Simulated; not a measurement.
# Al5Cl: one candidate of a structure search, part 2 of 2

Aim: relax a trial structure of Al5Cl and see where it ends.

DFT PBE, scalar-relativistic, plane waves, PAW.

### 4 Final relaxation

The end of the coarse run is made exact in the group found at a tolerance of 0.06 Å and reduced to its primitive cell.

input.yaml reads:

```yaml
crystal:
  lattice:
    - [0.0, 3.8867499504, 3.8867499504]
    - [3.8867499504, 0.0, 3.8867499504]
    - [3.8867499504, 3.8867499504, 0.0]
  atoms:
    - { symbol: Al, position: [0.1247088973, 0.6258733082, 0.1247088973] }
    - { symbol: Al, position: [0.1247088973, 0.1247088973, 0.1247088973] }
    - { symbol: Al, position: [0.6258733082, 0.1247088973, 0.1247088973] }
    - { symbol: Al, position: [0.1247088973, 0.1247088973, 0.6258733082] }
    - { symbol: Al, position: [0.75, 0.75, 0.75] }
    - { symbol: Cl, position: [0.5, 0.5, 0.5] }
basis:
  ecutwfc: 420
kpoints:
  mp_grid: { grid: [8, 8, 8] }
hamiltonian:
  xc: pbe
scf:
  occupations: { method: gaussian, width: 0.1 }
output:
  forces: true
  stress: true
  eigenvalues: true
relax:
  adjacent_minimum: "off"
  f_tol: 0.01
  max_steps: 80
  cell: { stress_tol: 0.05 }
```

Run with:

```
$ dft run input.yaml --threads 1 --pin off --max-ram 2560MiB --backend cpu --events-out ev --progress --plain --runs-dir out
```

Standard output:

```text
Warning: RAYON_NUM_THREADS=1 ignored (pool sized by the plan → 1); use --threads N
Engine: dft, x86_64-unknown-linux-gnu
Pseudopotentials: kind: paw
Pseudopotential: Al, paw, valence charge 3, recommended cutoff 420 eV (normal), Al.paw
Pseudopotential: Cl, paw, valence charge 7, recommended cutoff 420 eV (normal), Cl.paw
Functional definition: PBE
  parameter kappa = 0.804
  parameter beta = 0.06672455060314922
  exchange = pbe_x(kappa = kappa, mu = beta*pi^2/3)
  correlation = pbe_c(beta = beta)
Crystal: 6 atoms, lattice volume = 117.433 Å³
Basis set: ecut = 420 eV, 2277 PW (Γ), exchange–correlation on 80×80×80 points (8 copies of the dense FFT grid, shifted against one another)
Bands: 17, of which v1, the nominal top of the filled ones, is band 11 counted from 1 (10 counted from 0)
Symmetry: 24 space group operations
Space group: F-43m (ITA 216), of the structure as read, at distance tolerance 4.9e-5 Å
k-points: 29 of 512 (time reversal used)
Non-local potential: Al, projectors of the file, l = 0: 2, l = 1: 2, l = 2: 1
Non-local potential: Cl, projectors of the file, l = 0: 2, l = 1: 2, l = 2: 2
PAW form: soft (Blöchl's): semilocal exchange-correlation on the pseudo side does not see the compensation charge
PAW one-centre angular grid: Al, 110 points (default); XC on 64 Gauss nodes
PAW one-centre angular grid: Cl, 110 points (default); XC on 64 Gauss nodes
Initial density: superposition of atomic densities (neutral atoms: chi_scale 0, normalization atom), corrected by the library's trained network
Initial wavefunctions: pseudopotential atomic-orbital guess
Functional: x = pbe(κ = 0.804, μ = 0.2195149727645171), c = pbe(β = 0.06672455060314922)
SCF iter   1: F=—  HF=-3765.933872 eV  |F-HF|=—  |Δ(HF+E_count)|=         —  Δρ=2.02e-3  dr2=4.72e-3  ethr=1.77e-3  ⟨swp⟩=6.9  Hψ=3098  notcnv=0
preconditioner: auto → Kerker (q_TF=auto, 2.064 Å⁻¹)  [metal: Δε(μ)=0.025 eV  Ē_g=7.141 eV  σ=0.100 eV  W_gap=0.14  n_scr=14 (ndim 8)  ℏωp=16.1 eV  f_vac=0.000  D(μ)=3.11/eV (n_scr^D=14)]
SCF iter   2: F=—  HF=-3765.933819 eV  |F-HF|=—  |Δ(HF+E_count)|=   5.30e-5  Δρ=1.11e-3  dr2=1.29e-3  ethr=2.15e-5  ⟨swp⟩=1.3  Hψ=807  notcnv=0
SCF iter   3: F=—  HF=-3765.934019 eV  |F-HF|=—  |Δ(HF+E_count)|=   2.00e-4  Δρ=2.20e-4  dr2=5.34e-5  ethr=5.86e-6  ⟨swp⟩=2.0  Hψ=791  notcnv=0
SCF iter   4: F=—  HF=-3765.933995 eV  |F-HF|=—  |Δ(HF+E_count)|=   2.33e-5  Δρ=2.93e-5  dr2=1.74e-6  ethr=2.43e-7  ⟨swp⟩=2.0  Hψ=734  notcnv=0
SCF iter   5: F=—  HF=-3765.933995 eV  |F-HF|=—  |Δ(HF+E_count)|=   2.19e-7  Δρ=9.60e-6  dr2=1.17e-7  ethr=7.90e-9  ⟨swp⟩=2.7  Hψ=811  notcnv=0
SCF iter   6: F=-3765.933995 eV  HF=-3765.933995 eV  |F-HF|=2.09e-9  |Δ(HF+E_count)|=   7.04e-9  Δρ=1.83e-6  dr2=6.89e-9  ethr=4.55e-10  ⟨swp⟩=7.0  Hψ=2034  notcnv=0
SCF 1 converged in 6 iterations: F = -3765.933995 eV  dr2 = 6.89e-9
relax step   1: F+E_penalty+E_count = -3765.93399499 eV  Δ(F+E_penalty+E_count) = +0.000e0 eV  max|allowed force component| = 1.981e-2 eV/Å  Δτ_max = 0.0000 Å  P = -0.389 GPa  Ω = 117.433 Å³  (6 SCF iters, dr2 threshold 1.00e-7 eV, accepted)
Crystal: 6 atoms, lattice volume = 116.604 Å³
Basis set: ecut = 420 eV, 2229 PW (Γ), exchange–correlation on 80×80×80 points (8 copies of the dense FFT grid, shifted against one another)
Initial density: handed on by an earlier stage of this run
Initial wavefunctions: those handed on with the density
iter 1 solved again at ethr=5.36e-6 eV; its pass at ethr=3.10e-3 eV (dr2=1.18e-3 eV) is discarded
SCF iter   1: F=—  HF=-3765.935846 eV  |F-HF|=—  |Δ(HF+E_count)|=         —  Δρ=5.69e-4  dr2=1.19e-3  ethr=5.36e-6  ⟨swp⟩=1.0  Hψ=2908  notcnv=0
preconditioner: auto → Kerker (q_TF=auto, 2.066 Å⁻¹)  [metal: Δε(μ)=0.022 eV  Ē_g=7.175 eV  σ=0.100 eV  W_gap=0.12  n_scr=14 (ndim 8)  ℏωp=16.1 eV  f_vac=0.000  D(μ)=3.08/eV (n_scr^D=14)]
SCF iter   2: F=—  HF=-3765.935567 eV  |F-HF|=—  |Δ(HF+E_count)|=   2.80e-4  Δρ=2.72e-4  dr2=2.70e-4  ethr=5.36e-6  ⟨swp⟩=1.2  Hψ=512  notcnv=0
SCF iter   3: F=—  HF=-3765.935456 eV  |F-HF|=—  |Δ(HF+E_count)|=   1.11e-4  Δρ=9.03e-5  dr2=2.20e-5  ethr=1.23e-6  ⟨swp⟩=2.3  Hψ=725  notcnv=0
SCF iter   4: F=—  HF=-3765.935450 eV  |F-HF|=—  |Δ(HF+E_count)|=   6.40e-6  Δρ=2.27e-5  dr2=1.04e-6  ethr=9.99e-8  ⟨swp⟩=2.2  Hψ=782  notcnv=0
SCF iter   5: F=-3765.935449 eV  HF=-3765.935449 eV  |F-HF|=5.74e-9  |Δ(HF+E_count)|=   1.21e-7  Δρ=3.74e-6  dr2=2.17e-8  ethr=1.72e-9  ⟨swp⟩=5.2  Hψ=2274  notcnv=0
SCF 2 converged in 5 iterations: F = -3765.935449 eV  dr2 = 2.17e-8
relax step   2: F+E_penalty+E_count = -3765.93544947 eV  Δ(F+E_penalty+E_count) = -1.454e-3 eV  max|allowed force component| = 4.725e-3 eV/Å  Δτ_max = 0.0026 Å  P = -0.044 GPa  Ω = 116.604 Å³  energy of the carried Pulay correction = +1.906e-4 eV  (5 SCF iters, dr2 threshold 3.78e-7 eV, accepted)
Initial wavefunctions: pseudopotential atomic-orbital guess (no wavefunctions were taken with the density)
iter 1 solved again at ethr=2.42e-7 eV; its pass at ethr=3.10e-3 eV (dr2=5.32e-5 eV) is discarded
SCF iter   1: F=—  HF=-3765.935281 eV  |F-HF|=—  |Δ(HF+E_count)|=         —  Δρ=5.71e-6  dr2=2.58e-8  ethr=2.42e-7  ⟨swp⟩=2.4  Hψ=4191  notcnv=0
eigensolver tolerance schedule: the retry pair's looser diagonalisation over-reported the residual by 2062.11 of it (diagonalisation noise at 0.19 of the residual, at the tolerance the schedule requests for it); recorded, not acted on — ethr = c·dr2/N_el stays at c = 1.0e-1
preconditioner: auto → Kerker (q_TF=auto, 2.066 Å⁻¹)  [metal: Δε(μ)=0.025 eV  Ē_g=7.183 eV  σ=0.100 eV  W_gap=0.14  n_scr=14 (ndim 8)  ℏωp=16.1 eV  f_vac=0.000  D(μ)=3.07/eV (n_scr^D=14)]
SCF iter   2: F=—  HF=-3765.935250 eV  |F-HF|=—  |Δ(HF+E_count)|=   3.05e-5  Δρ=3.29e-6  dr2=8.51e-9  ethr=1.17e-10  ⟨swp⟩=2.3  Hψ=835  notcnv=0
SCF iter   3: F=—  HF=-3765.935250 eV  |F-HF|=—  |Δ(HF+E_count)|=   1.02e-8  Δρ=9.10e-7  dr2=1.15e-9  ethr=3.87e-11  ⟨swp⟩=2.0  Hψ=791  notcnv=0
SCF iter   4: F=-3765.935250 eV  HF=-3765.935250 eV  |F-HF|=2.18e-11  |Δ(HF+E_count)|=  1.27e-10  Δρ=2.32e-7  dr2=5.66e-11  ethr=1.00e-12  ⟨swp⟩=3.5  Hψ=2076  notcnv=0
SCF 3 converged in 4 iterations: F = -3765.935250 eV  dr2 = 5.66e-11
relax step   3: F+E_penalty+E_count = -3765.93525018 eV  Δ(F+E_penalty+E_count) = +1.993e-4 eV  max|allowed force component| = 4.708e-3 eV/Å  Δτ_max = 0.0000 Å  P = -0.047 GPa  Ω = 116.604 Å³  stress off target by 4.71e-2 GPa  SCF on the basis re-selected at this cell (its energy is not comparable with the rows above)  (4 SCF iters)
basis re-selected at this cell: Δ(F+E_penalty+E_count) = +1.993e-4 eV, ΔP = -0.003 GPa vs the last step (what re-selecting the basis moved, of the pressure what is left beyond the Pulay correction that the steps carried, after the strain that the cell walked since its last selection, with what the two solves' SCF thresholds leave and, on support functions, any second-order correction that the steps lacked; it is no measure of the basis error at this ecutwfc). This SCF's stress stands 4.71e-2 GPa from its target on what of the cell is left free (relax.cell.stress_tol is 5.00e-2 GPa) and its largest allowed force component is 4.71e-3 eV/Å (relax.f_tol is 1.00e-2 eV/Å): within both
SCF converged after 4 iterations
Free energy (F): -3765.935250 eV
Harris-Foulkes:  -3765.935250 eV  (|F-HF|=2.18e-11)
Internal energy: -3765.919922 eV  (E = F + TS)
E sigma→0 (E₀):  -3765.927586 eV
Entropy (-TS):   -0.015328 eV (-2.555 meV/atom)
Fermi energy:    6.370928 eV
--- Per-component energies (eV) ---
  E_band       = 27.782008
  E_kinetic    = 265.441250
  E_local      = -238.802215  (includes V_loc(G=0)·N_el)
  E_nonlocal   = 82.540442
  E_hartree    = 96.881313
  E_xc         = -301.279733
  E_vxc        = -260.756867  (∫ρ·V_xc dr)
  E_paw        = -2995.090928  (= ΣΔE_a)
  E_vpaw       = -14.403336  (= ΣTr[D̂ρ^β])
  E_aug_tail   = 0.000082  (compensation charges beyond the density's cutoff)
  E_ewald      = -675.610134
  E_smearing   = -0.015328  (= −TS)
  E_closure    = 0.000000  (closes the sum)
  Σ components = -3765.935250   (vs F -3765.935250, Δ=0.00e0)
--- Forces (eV/Å), atoms counted from 1 ---
  atom   1  Al     0.00470804    -0.00470804     0.00470804
  atom   2  Al    -0.00470804    -0.00470804    -0.00470804
  atom   3  Al    -0.00470804     0.00470804     0.00470804
  atom   4  Al     0.00470804     0.00470804    -0.00470804
  atom   5  Al     0.00000000     0.00000000     0.00000000
  atom   6  Cl     0.00000000     0.00000000     0.00000000
  max |Σ_I F_I| component: 1.74e-16 eV/Å
--- Stress (GPa, compression-positive) ---
       -0.047099      -0.000000      -0.000000
       -0.000000      -0.047099       0.000000
       -0.000000       0.000000      -0.047099
  P = ⅓ Tr σ = -0.0471 GPa (-0.471 kbar)
--- Band table (eV; the first three rows and the last of 29) ---
  k-point 0: bands = ["-9.4458", "-2.7151", "1.5924", "1.5924", "1.5924", "2.2493", "3.9428", "3.9428", "3.9428", "4.1133", "4.8404", "4.8404", "4.8404", "6.3363", "6.3363", "10.1668", "10.1668"]
  k-point 1: bands = ["-9.4364", "-2.6819", "1.3332", "1.5478", "1.5478", "2.0476", "3.3346", "3.9448", "3.9448", "4.6766", "4.6766", "4.7045", "5.8612", "6.8137", "6.8137", "9.5659", "10.1841"]
  k-point 2: bands = ["-9.4136", "-2.5804", "0.5428", "1.4623", "1.4623", "2.0131", "3.0113", "3.6136", "3.6136", "4.9787", "4.9787", "5.6765", "7.4671", "7.6061", "7.6061", "8.6344", "10.1978"]
  k-point 28: bands = ["-9.3619", "-1.3611", "-1.3188", "-0.5019", "1.8482", "2.1867", "2.7013", "3.2679", "5.0837", "5.2318", "6.6711", "6.8620", "8.4127", "8.6044", "9.1602", "9.3759", "9.4939"]
--- Relaxed structure (2 steps of the walk, 2 accepted, 1 SCFs on fresh bases) ---
  F+E_penalty+E_count = -3765.93525018 eV   max|allowed force component| = 4.708e-3 eV/Å   (the final SCF, on the basis selected at the relaxed cell)
  cell:  # Å, volume = 116.6037 Å³
    - [4.076297626316472e-34, 3.877579991697748, 3.877579991697748]
    - [3.877579991697748, 9.171669659212062e-34, 3.877579991697748]
    - [3.877579991697748, 3.877579991697748, 5.095372032895589e-34]
  atoms:
    - { symbol: Al, position: [0.12490022142488155, 0.6252993357253553, 0.12490022142488155] }
    - { symbol: Al, position: [0.12490022142488154, 0.12490022142488154, 0.12490022142488154] }
    - { symbol: Al, position: [0.6252993357253553, 0.12490022142488155, 0.12490022142488155] }
    - { symbol: Al, position: [0.12490022142488154, 0.12490022142488154, 0.6252993357253553] }
    - { symbol: Al, position: [0.75, 0.75, 0.75] }
    - { symbol: Cl, position: [0.5, 0.5, 0.5] }
```

It took 31 s on 1 thread of Intel Xeon at 2.50GHz (Skylake/Cascade Lake), shared host; peak memory 0.38 GiB.

The steps of the relaxation:

| step | energy from step 1 (eV/cell) | largest force component (eV/Å) | pressure (GPa) | volume (Å³) |
| --- | --- | --- | --- | --- |
| 1 | 0.0000 | 0.0198 | -0.39 | 117.43 |
| 2 | -0.0015 | 0.0047 | -0.04 | 116.60 |
| 3 | -0.0013 | 0.0047 | -0.05 | 116.60 |

Step 1 is the start. Step 3 repeats the geometry before it on a plane-wave basis chosen anew for that cell, so its energy need not be comparable with the rows above.

Lengths and angles in the start's conventional setting:

|  | before | after | change |
| --- | --- | --- | --- |
| a (Å) | 7.773 | 7.755 | -0.2 % |
| b (Å) | 7.773 | 7.755 | -0.2 % |
| c (Å) | 7.773 | 7.755 | -0.2 % |
| volume (Å³/atom) | 19.57 | 19.43 | -0.7 % |
| shortest distance (Å) | 2.742 | 2.740 | -0.1 % |
| space group (0.01 Å) | F-43m | F-43m | same |

Forces and stress were held to the start's 24 operations: a distortion of lower symmetry was not tested.

### 5 Variant: scf.algorithm direct_min

input.yaml reads:

```yaml
crystal:
  lattice:
    - [0.0, 3.8775799917, 3.8775799917]
    - [3.8775799917, 0.0, 3.8775799917]
    - [3.8775799917, 3.8775799917, 0.0]
  atoms:
    - { symbol: Al, position: [0.1249002214, 0.6252993357, 0.1249002214] }
    - { symbol: Al, position: [0.1249002214, 0.1249002214, 0.1249002214] }
    - { symbol: Al, position: [0.6252993357, 0.1249002214, 0.1249002214] }
    - { symbol: Al, position: [0.1249002214, 0.1249002214, 0.6252993357] }
    - { symbol: Al, position: [0.75, 0.75, 0.75] }
    - { symbol: Cl, position: [0.5, 0.5, 0.5] }
basis:
  ecutwfc: 420
kpoints:
  mp_grid: { grid: [8, 8, 8] }
hamiltonian:
  xc: pbe
scf:
  occupations: { method: gaussian, width: 0.1 }
  algorithm: direct_min
output:
  forces: true
  eigenvalues: true
  stress: true
```

Run with:

```
$ dft run input.yaml --threads 1 --pin off --max-ram 2560MiB --backend cpu --events-out ev --progress --plain --runs-dir out
```

Standard output (excerpt; [...] marks lines left out):

```text
Warning: RAYON_NUM_THREADS=1 ignored (pool sized by the plan → 1); use --threads N
[...]
[... 4 set-up lines as earlier in the session ...]
[...]
Crystal: 6 atoms, lattice volume = 116.604 Å³
[...]
  atom   6  Cl    -0.00000000    -0.00000000    -0.00000000
[...]
--- Stress (GPa, compression-positive) ---
       -0.047061       0.000000       0.000000
        0.000000      -0.047061       0.000000
       -0.000000       0.000000      -0.047061
  P = ⅓ Tr σ = -0.0471 GPa (-0.471 kbar)
--- Band table (eV; the first three rows and the last of 29) ---
  k-point 0: bands = ["-9.4459", "-2.7151", "1.5923", "1.5923", "1.5923", "2.2493", "3.9428", "3.9428", "3.9428", "4.1133", "4.8404", "4.8404", "4.8404", "6.3363", "6.3363", "10.1668", "10.1668"]
[...]
```

Run time: 21 s. Hardware: 1 thread of Intel Xeon at 2.50GHz (Skylake/Cascade Lake), shared host; peak memory 0.38 GiB.

```csv
run,ending,energy change,pressure (GPa),gap (eV),force (eV/Å),cycles,time
step 4,converged,0,0.0,0.00,0.01,-,31 s
variant,converged,0.0 meV/atom,0.0,0.00,0.01,5,21 s
```

With the changed solver the energy agrees within 0.5 meV/atom.

### 6 Summary of results

The summary covers parts 1 to 2. Changes of volume or cell count from the first structure of part 1.

| quantity | value |
| --- | --- |
| symmetry at the end (tolerance 0.05 Å) | space group F-43m (No. 216) |
| conventional cell | a = 7.755 Å, b = 7.755 Å, c = 7.755 Å, α = 90.00°, β = 90.00°, γ = 90.00° |
| volume | 19.43 Å³/atom |
| energy over the elements (uncorrected; H, N, O, F and Cl as molecules) | +0.17 eV/atom |
| gap on the mesh | none (metal) |

**Reading.** The space group F-43m (No. 216) is kept, and the volume per atom shrinks by 1.4 % from the first guess. The formation energy is positive, so the separate elements lie lower. No finished test with a distortion of lower symmetry is shown, so the end may be a saddle point. Spin polarisation is off in the runs that give these values; a magnetic solution could lie lower.
